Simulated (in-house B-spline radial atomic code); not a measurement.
# Excitations of Db⁴⁵⁺ as exact exchange is dialled in

Aim: follow the lowest excitations, the threshold and the polarisability of Db⁴⁵⁺ as the share of exact exchange in a PBE hybrid goes from none to all.

The numbers are computed with in-house B-spline radial atomic code version 1 (linear response of a closed shell, each method with its own adiabatic kernel; spin-free one-electron X2C, finite nucleus; B-spline basis; no spin-orbit coupling, no double excitations; only terms of natural parity, (−1)^L, with L up to 3 are computed), except any that are marked as measured or tabulated.

### Step 1. The system

* element: dubnium (Z = 105)
* charge: +45
* configuration: [Kr] 4d10 4f14 (from the isoelectronic series)
* runs: 0 % exact exchange; 10 % exact exchange; 20 % exact exchange; 30 % exact exchange; 40 % exact exchange; 50 % exact exchange; 60 % exact exchange; 70 % exact exchange; 80 % exact exchange; 90 % exact exchange; 100 % exact exchange

The outer shells:

Db⁴⁵⁺
```
[Kr] core
4d [↑↓][↑↓][↑↓][↑↓][↑↓]
4f [↑↓][↑↓][↑↓][↑↓][↑↓][↑↓][↑↓]
```

Rows of excitations, here in order of energy, give L, multiplicity, 0 for full response or 1 for Tamm-Dancoff, hole, particle, weight of that channel, energy (hartree) and multipole strength; threshold is minus the highest occupied level of the method. polarisability lists the dipole (1), quadrupole (2) and octupole (3) values; f_sum adds the dipole strengths of the shells that respond, at most the outer three principal shells; real and imaginary give α at real and imaginary frequencies.

### Step 2. 0 % exact exchange

The run's settings:

```ini
Z = 105
electrons = 60.0
configuration = [Kr] 4d10 4f14
hamiltonian = x2c
method = pbeh
box_radius = 2.9
exact_exchange_fraction = 0.0
rms_radius = 5.959947587995139
intervals = 63
```

The run is started by

```sh
> python run_td.py task.json out
```

One command runs all members of the session, one after another, from task.json.

From the run's result record (rounded, not every field):

```text
{
  "status": "converged",
  "c6 [hartree bohr^6]": 0.005244162,
  "f_sum": 56.6027,
  "imaginary [hartree, bohr^3]": {
    "u": [0.0, 9.36, 21.8, 37.4, 62.4, 93.6, 140.0, 218.0, 312.0, 468.0, 780.0, 1560.0],
    "alpha": [0.0117554, 0.01129, 0.00968432, 0.00739492, 0.00470536, 0.00287313, 0.00160795, 0.000791841, 0.000430249, 0.000209467, 8.16935e-05, 2.18498e-05]
  },
  "real [hartree, bohr^3]": {"omega": [2.84, 7.1, 11.4, 15.6, 19.9, 22.7, 25.6], "alpha": [0.0118009, 0.0120474, 0.0125512, 0.013385, 0.0148339, 0.0164565, 0.0200221]},
  "excitations": [
    [3, 3, 0, "4f", "5s", 1.0, 11.5398, 0.0],
    [3, 3, 1, "4f", "5s", 1.0, 11.5404, 0.0],
    [3, 1, 0, "4f", "5s", 1.0, 11.614, 0.0099459],
    [3, 1, 1, "4f", "5s", 1.0, 11.6142, 0.010028],
    [2, 3, 0, "4f", "5p", 1.0, 20.0373, 0.0],
    [2, 3, 1, "4f", "5p", 1.0, 20.038, 0.0],
    [2, 1, 0, "4f", "5p", 1.0, 20.1843, 0.11118],
    [2, 1, 1, "4f", "5p", 1.0, 20.1858, 0.11253],
    [1, 3, 0, "4f", "5d", 1.0, 28.0705, 0.0],
    [1, 3, 1, "4f", "5d", 1.0, 28.0714, 0.0],
    [3, 3, 0, "4f", "5d", 1.0, 28.1177, 0.0],
    [3, 3, 1, "4f", "5d", 1.0, 28.1181, 0.0],
    [3, 1, 0, "4f", "5d", 1.0, 28.1947, 0.026822],
    [3, 1, 1, "4f", "5d", 1.0, 28.1951, 0.026857],
    [1, 1, 0, "4f", "5d", 0.999, 28.4063, 0.71939],
    [1, 1, 1, "4f", "5d", 0.999, 28.4162, 0.72053],
    [2, 3, 0, "4d", "5s", 1.0, 28.8883, 0.0],
    [2, 3, 1, "4d", "5s", 1.0, 28.8888, 0.0],
    [2, 1, 0, "4d", "5s", 1.0, 28.999, 0.13517],
    [2, 1, 1, "4d", "5s", 1.0, 29.0001, 0.13787],
    [0, 3, 0, "4f", "5f", 1.0, 35.2775, 0.0],
    [0, 3, 1, "4f", "5f", 1.0, 35.2796, 0.0],
    [2, 3, 0, "4f", "5f", 1.0, 35.4346, 0.0],
    [2, 3, 1, "4f", "5f", 1.0, 35.4351, 0.0],
    [2, 1, 0, "4f", "5f", 1.0, 35.6248, 0.19754],
    [2, 1, 1, "4f", "5f", 1.0, 35.6278, 0.20005],
    [0, 1, 0, "4f", "5f", 0.966, 37.1508, 0.0],
    [0, 1, 1, "4f", "5f", 0.97, 37.2781, 0.0],
    [1, 3, 0, "4d", "5p", 1.0, 37.3785, 0.0],
    [1, 3, 1, "4d", "5p", 1.0, 37.3792, 0.0],
    "... 66 more rows left out ..."
  ],
  "polarisability [au]": {"1": 0.01175542, "2": 0.001619911, "3": 0.00031446},
  "threshold [hartree]": 85.26615,
  "highest [hartree]": ["4f", -85.26615],
  "lowest_empty [hartree]": -73.67805,
  "responding_from_n": 2,
  "orbital_gaps [hartree]": {"4f-5s": 11.5881, "4f-5p": 20.10341, "4f-5d": 28.16315, "4f-5f": 35.49587}
}
```

It took 4.9 s on 1 thread of Arm Neoverse N1, shared host; peak memory 0.19 GiB.

Lowest ¹P state: 4f→5d ¹P at 772.98 eV, oscillator strength 0.719. Without spin-orbit coupling the levels of so heavy an atom are a model. α = 0.01176 bohr³.

The same in eV, as far as full and Tamm-Dancoff orders agree and the box is not felt:

```csv
state,weight,full (eV),Tamm-Dancoff (eV),f
4f→5s ³F,1.00,314.02,314.03,-
4f→5s ¹F,1.00,316.03,316.04,-
4f→5p ³D,1.00,545.24,545.26,-
4f→5p ¹D,1.00,549.24,549.28,-
4f→5d ³P,1.00,763.84,763.86,-
4f→5d ³F,1.00,765.12,765.13,-
4f→5d ¹F,1.00,767.22,767.23,-
4f→5d ¹P,1.00,772.98,773.24,0.719
4d→5s ³D,1.00,786.09,786.10,-
4d→5s ¹D,1.00,789.10,789.13,-
4f→5f ³S,1.00,959.95,960.01,-
4f→5f ³D,1.00,964.22,964.24,-
4f→5f ¹D,1.00,969.40,969.48,-
4f→5f ¹S,0.97,1010.9,1014.4,-
```

### Step 3. 10 % exact exchange

The settings differ from step 2 so:

```diff
@@ -6,3 +6,3 @@
 box_radius = 2.9
-exact_exchange_fraction = 0.0
+exact_exchange_fraction = 0.1
 rms_radius = 5.959947587995139
```

Result record:

```text
{
  "status": "converged",
  "c6 [hartree bohr^6]": 0.005235483,
  "f_sum": 56.6027,
  "excitations": [
    [3, 3, 0, "4f", "5s", 1.0, 11.6232, 0.0],
    [3, 3, 1, "4f", "5s", 1.0, 11.6238, 0.0],
    [3, 1, 0, "4f", "5s", 1.0, 11.6978, 0.010051],
    [3, 1, 1, "4f", "5s", 1.0, 11.698, 0.010131],
    [2, 3, 0, "4f", "5p", 1.0, 20.1165, 0.0],
    [2, 3, 1, "4f", "5p", 1.0, 20.1172, 0.0],
    [2, 1, 0, "4f", "5p", 1.0, 20.265, 0.11271],
    [2, 1, 1, "4f", "5p", 1.0, 20.2665, 0.11409],
    "... 88 more rows left out ..."
  ],
  "polarisability [au]": {"1": 0.01174002, "2": 0.001616195, "3": 0.0003132628},
  "threshold [hartree]": 85.44767,
  "highest [hartree]": ["4f", -85.44767],
  "lowest_empty [hartree]": -73.55357,
  "orbital_gaps [hartree]": {"4f-5s": 11.89411, "4f-5p": 20.40162, "4f-5d": 28.45659, "4f-5f": 35.78573}
}
```

It took 6.6 s on 1 thread of Arm Neoverse N1, shared host; peak memory 0.19 GiB.

Lowest ¹P state: 4f→5d ¹P at 775.21 eV, oscillator strength 0.730. Without spin-orbit coupling the levels of so heavy an atom are a model. α = 0.01174 bohr³.

### Step 4. 20 % exact exchange

The settings differ from step 3 so:

```diff
@@ -6,3 +6,3 @@
 box_radius = 2.9
-exact_exchange_fraction = 0.1
+exact_exchange_fraction = 0.2
 rms_radius = 5.959947587995139
```

Result record:

```text
{
  "status": "converged",
  "c6 [hartree bohr^6]": 0.005226847,
  "f_sum": 56.6027,
  "excitations": [
    [3, 3, 0, "4f", "5s", 1.0, 11.7064, 0.0],
    [3, 3, 1, "4f", "5s", 1.0, 11.7071, 0.0],
    [3, 1, 0, "4f", "5s", 1.0, 11.7815, 0.010156],
    [3, 1, 1, "4f", "5s", 1.0, 11.7817, 0.010235],
    [2, 3, 0, "4f", "5p", 1.0, 20.1953, 0.0],
    [2, 3, 1, "4f", "5p", 1.0, 20.1961, 0.0],
    [2, 1, 0, "4f", "5p", 1.0, 20.3453, 0.11424],
    [2, 1, 1, "4f", "5p", 1.0, 20.3468, 0.11564],
    [1, 3, 0, "4f", "5d", 1.0, 28.2268, 0.0],
    [1, 3, 1, "4f", "5d", 1.0, 28.2279, 0.0],
    [3, 3, 0, "4f", "5d", 1.0, 28.3111, 0.0],
    [3, 3, 1, "4f", "5d", 1.0, 28.3116, 0.0],
    [3, 1, 0, "4f", "5d", 1.0, 28.3891, 0.027257],
    [3, 1, 1, "4f", "5d", 1.0, 28.3895, 0.02729],
    [1, 1, 0, "4f", "5d", 0.999, 28.5697, 0.74086],
    [1, 1, 1, "4f", "5d", 1.0, 28.5794, 0.74248],
    "... 80 more rows left out ..."
  ],
  "polarisability [au]": {"1": 0.0117247, "2": 0.0016125, "3": 0.000312076},
  "threshold [hartree]": 85.62924,
  "highest [hartree]": ["4f", -85.62924],
  "lowest_empty [hartree]": -73.42915,
  "orbital_gaps [hartree]": {"4f-5s": 12.20009, "4f-5p": 20.69968, "4f-5d": 28.74979, "4f-5f": 36.07531}
}
```

It took 6.6 s on 1 thread of Arm Neoverse N1, shared host; peak memory 0.19 GiB.

The first dipole-allowed state is 4f→5d ¹P, 777.42 eV (f = 0.741). Without spin-orbit coupling the levels of so heavy an atom are a model. α = 0.01172 bohr³.

### Step 5. 30 % exact exchange

The settings differ from step 4 so:

```diff
@@ -6,3 +6,3 @@
 box_radius = 2.9
-exact_exchange_fraction = 0.2
+exact_exchange_fraction = 0.3
 rms_radius = 5.959947587995139
```

Result record:

```text
{
  "status": "converged",
  "c6 [hartree bohr^6]": 0.005218255,
  "f_sum": 56.6027,
  "excitations": [
    [3, 3, 0, "4f", "5s", 1.0, 11.7895, 0.0],
    [3, 3, 1, "4f", "5s", 1.0, 11.7902, 0.0],
    [3, 1, 0, "4f", "5s", 1.0, 11.8651, 0.010262],
    [3, 1, 1, "4f", "5s", 1.0, 11.8654, 0.010339],
    [2, 3, 0, "4f", "5p", 1.0, 20.2737, 0.0],
    [2, 3, 1, "4f", "5p", 1.0, 20.2746, 0.0],
    [2, 1, 0, "4f", "5p", 1.0, 20.4252, 0.11577],
    [2, 1, 1, "4f", "5p", 1.0, 20.4267, 0.11718],
    [1, 3, 0, "4f", "5d", 0.999, 28.3043, 0.0],
    [1, 3, 1, "4f", "5d", 0.999, 28.3055, 0.0],
    [3, 3, 0, "4f", "5d", 1.0, 28.4076, 0.0],
    [3, 3, 1, "4f", "5d", 1.0, 28.4082, 0.0],
    [3, 1, 0, "4f", "5d", 1.0, 28.4861, 0.027471],
    [3, 1, 1, "4f", "5d", 1.0, 28.4865, 0.027503],
    [1, 1, 0, "4f", "5d", 0.999, 28.6507, 0.75156],
    [1, 1, 1, "4f", "5d", 1.0, 28.6603, 0.75343],
    "... 80 more rows left out ..."
  ],
  "polarisability [au]": {"1": 0.01170945, "2": 0.001608826, "3": 0.0003108995},
  "threshold [hartree]": 85.81085,
  "highest [hartree]": ["4f", -85.81085],
  "lowest_empty [hartree]": -73.30481,
  "orbital_gaps [hartree]": {"4f-5s": 12.50604, "4f-5p": 20.99759, "4f-5d": 29.04273, "4f-5f": 36.3646}
}
```

Run time: 6.6 s. Hardware: 1 thread of Arm Neoverse N1, shared host; peak memory 0.19 GiB.

The first dipole-allowed state is 4f→5d ¹P, 779.63 eV (f = 0.752). Without spin-orbit coupling the levels of so heavy an atom are a model. α = 0.01171 bohr³.

### Step 6. 40 % exact exchange

The settings differ from step 5 so:

```diff
@@ -6,3 +6,3 @@
 box_radius = 2.9
-exact_exchange_fraction = 0.3
+exact_exchange_fraction = 0.4
 rms_radius = 5.959947587995139
```

Result record:

```text
{
  "status": "converged",
  "c6 [hartree bohr^6]": 0.005209704,
  "f_sum": 56.6027,
  "excitations": [
    [3, 3, 0, "4f", "5s", 1.0, 11.8726, 0.0],
    [3, 3, 1, "4f", "5s", 1.0, 11.8733, 0.0],
    [3, 1, 0, "4f", "5s", 1.0, 11.9486, 0.010368],
    [3, 1, 1, "4f", "5s", 1.0, 11.9489, 0.010444],
    [2, 3, 0, "4f", "5p", 0.999, 20.3518, 0.0],
    [2, 3, 1, "4f", "5p", 0.999, 20.3528, 0.0],
    [2, 1, 0, "4f", "5p", 1.0, 20.5048, 0.11729],
    [2, 1, 1, "4f", "5p", 1.0, 20.5063, 0.11872],
    [1, 3, 0, "4f", "5d", 0.999, 28.3813, 0.0],
    [1, 3, 1, "4f", "5d", 0.999, 28.3827, 0.0],
    [3, 3, 0, "4f", "5d", 1.0, 28.5041, 0.0],
    [3, 3, 1, "4f", "5d", 1.0, 28.5047, 0.0],
    "... 84 more rows left out ..."
  ],
  "polarisability [au]": {"1": 0.01169427, "2": 0.001605173, "3": 0.0003097331},
  "threshold [hartree]": 85.99249,
  "highest [hartree]": ["4f", -85.99249],
  "lowest_empty [hartree]": -73.18053,
  "orbital_gaps [hartree]": {"4f-5s": 12.81197, "4f-5p": 21.29535, "4f-5d": 29.33542, "4f-5f": 36.6536}
}
```

Run time: 6.5 s. Hardware: 1 thread of Arm Neoverse N1, shared host; peak memory 0.19 GiB.

The first dipole-allowed state is 4f→5d ¹P, 781.82 eV (f = 0.762). Without spin-orbit coupling the levels of so heavy an atom are a model. α = 0.01169 bohr³.

[end of part 1 of 2]
